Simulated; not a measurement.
Molecular dynamics of Ba2Ag3Sn2S8

Input file:

```yaml
accuracy: low
crystal:
  lattice:
    - [6.847338, 0.0, 0.0]
    - [0.0, 7.240087, 0.0]
    - [0.0, 0.0, 8.245869]
  atoms:
    - { symbol: Ba, position: [0.0, 0.0, 0.0] }
    - { symbol: Ag, position: [0.5, 0.0, 0.3144366] }
    - { symbol: Sn, position: [0.0, 0.0, 0.5] }
    - { symbol: S, position: [0.2031716, 0.8092391, 0.6691691] }
    - { symbol: S, position: [0.2968284, 0.6907609, 0.1691691] }
    - { symbol: S, position: [0.2031716, 0.1907609, 0.3308309] }
    - { symbol: S, position: [0.2968284, 0.3092391, 0.8308309] }
    - { symbol: Ba, position: [0.5, 0.5, 0.5] }
    - { symbol: Ag, position: [0.0, 0.5, 0.8144366] }
    - { symbol: Ag, position: [0.5, 0.0, 0.6855634] }
    - { symbol: Sn, position: [0.5, 0.5, 0.0] }
    - { symbol: S, position: [0.7031716, 0.3092391, 0.1691691] }
    - { symbol: S, position: [0.7968284, 0.1907609, 0.6691691] }
    - { symbol: S, position: [0.7031716, 0.6907609, 0.8308309] }
    - { symbol: S, position: [0.7968284, 0.8092391, 0.3308309] }
basis:
  ecutwfc: 420.0
kpoints:
  mp_grid: { grid: [1, 1, 1] }
hamiltonian:
  xc: pbe
  dispersion: d3bj
scf:
  occupations: { method: fermi_dirac, width: 0.05 }
  lower_state_search: "off"
md:
  timestep: 2
  n_steps: 260
  ensemble: nvt_nose_hoover
  temperature: 700.0
  initial_velocities: maxwell_boltzmann
  seed: 841095
  nose_hoover: { tau: 200.0, chain_length: 5 }
```

Launched with:

```bash
$ dft run input.yaml --threads 1 --pin off --max-ram 3072MiB --backend cpu --events-out ev --progress --plain --runs-dir out
```

It starts from an unrelaxed structure (largest force component 0.91 eV/Å).

Output, in part (step lines):

```
md step     0: t =     0.00 fs  T =   700.0 K  F+E_penalty+E_count = -53951.81633705 eV  E_kin = 1.266748 eV  conserved = -53950.54958906 eV  (16 SCF iters)
md step     1: t =     2.00 fs  T =   694.7 K  F+E_penalty+E_count = -53951.80673074 eV  E_kin = 1.257185 eV  conserved = -53950.54954618 eV  (13 SCF iters)
md step     2: t =     4.00 fs  T =   682.1 K  F+E_penalty+E_count = -53951.78382210 eV  E_kin = 1.234353 eV  conserved = -53950.54947202 eV  (13 SCF iters)
md step     3: t =     6.00 fs  T =   662.8 K  F+E_penalty+E_count = -53951.74875178 eV  E_kin = 1.199395 eV  conserved = -53950.54936872 eV  (13 SCF iters)
md step     4: t =     8.00 fs  T =   637.7 K  F+E_penalty+E_count = -53951.70313539 eV  E_kin = 1.153928 eV  conserved = -53950.54924007 eV  (13 SCF iters)
md step     5: t =    10.00 fs  T =   607.8 K  F+E_penalty+E_count = -53951.64899967 eV  E_kin = 1.099981 eV  conserved = -53950.54909185 eV  (4 SCF iters)
md step     6: t =    12.00 fs  T =   574.6 K  F+E_penalty+E_count = -53951.58869001 eV  E_kin = 1.039899 eV  conserved = -53950.54893139 eV  (4 SCF iters)
md step     7: t =    14.00 fs  T =   539.5 K  F+E_penalty+E_count = -53951.52475023 eV  E_kin = 0.976222 eV  conserved = -53950.54876724 eV  (3 SCF iters)
[... lines left out ...]
md step   260: t =   520.00 fs  T =   718.4 K  F+E_penalty+E_count = -53950.92890737 eV  E_kin = 1.300069 eV  conserved = -53950.54817826 eV  (13 SCF iters)
```

The steps, from the saved trajectory:

| time (fs) | T (K) | potential energy less start (eV) | conserved less start (meV/atom) |
| --- | --- | --- | --- |
| 0.0 | 700 | 0.000 | 0.00 |
| 16.0 | 504 | 0.357 | 0.07 |
| 32.0 | 321 | 0.690 | 0.09 |
| 48.0 | 343 | 0.657 | 0.06 |
| 64.0 | 392 | 0.580 | 0.06 |
| 80.0 | 403 | 0.577 | 0.05 |
| 96.0 | 373 | 0.652 | 0.08 |
| 112.0 | 449 | 0.541 | 0.04 |
| 128.0 | 451 | 0.571 | 0.06 |
| 144.0 | 407 | 0.687 | 0.06 |
| 160.0 | 327 | 0.864 | 0.09 |
| 176.0 | 398 | 0.772 | 0.08 |
| 192.0 | 589 | 0.477 | 0.05 |
| 208.0 | 617 | 0.487 | 0.03 |
| 224.0 | 386 | 0.950 | 0.12 |
| 240.0 | 419 | 0.922 | 0.09 |
| 256.0 | 561 | 0.702 | 0.07 |
| 272.0 | 579 | 0.709 | 0.07 |
| 288.0 | 518 | 0.851 | 0.10 |
| 304.0 | 524 | 0.867 | 0.08 |
| 320.0 | 498 | 0.938 | 0.10 |
| 336.0 | 534 | 0.897 | 0.10 |
| 352.0 | 621 | 0.765 | 0.08 |
| 368.0 | 584 | 0.856 | 0.07 |
| 384.0 | 448 | 1.125 | 0.13 |
| 400.0 | 569 | 0.928 | 0.05 |
| 416.0 | 585 | 0.928 | 0.10 |
| 432.0 | 638 | 0.862 | 0.10 |
| 448.0 | 737 | 0.717 | 0.09 |
| 464.0 | 753 | 0.723 | 0.09 |
| 480.0 | 670 | 0.905 | 0.11 |
| 496.0 | 621 | 1.021 | 0.11 |
| 512.0 | 671 | 0.959 | 0.11 |

The run went to its last step. The conserved energy stayed within 0.13 meV per atom of its start (net change 0.094 meV per atom), so the integration is sound. The mean temperature of the second half is 15 % below the set value. A run of 0.52 ps of so small a system gives no equilibrium averages. Limits of this set-up: coarse k mesh, odd electron count without spin, low accuracy level.

Mean squared displacements from the first frame to the last, about the centre of mass: Ba 0.05 Å², Ag 0.03 Å², Sn 0.07 Å², S 0.06 Å².

Last frame:

```xyz
15
Lattice="6.8473 0.0000 0.0000 0.0000 7.2401 0.0000 0.0000 0.0000 8.2459" Properties=species:S:1:pos:R:3
Ba -0.008 -0.093 0.002
Ag 3.445 0.031 2.479
Sn 0.122 -0.096 3.932
S 1.612 6.076 5.580
S 1.738 4.807 1.397
S 1.557 1.387 2.888
S 1.929 2.109 7.002
Ba 3.488 3.883 3.997
Ag -0.121 3.469 6.835
Ag 3.492 0.127 5.602
Sn 3.279 3.547 0.245
S 4.758 2.170 1.598
S 5.523 1.386 5.269
S 4.733 4.975 7.047
S 5.491 5.924 2.689
```

Time of the run: 12 min on 1 thread of Arm Neoverse V1, with other jobs on the host, peak memory 0.52 GiB.
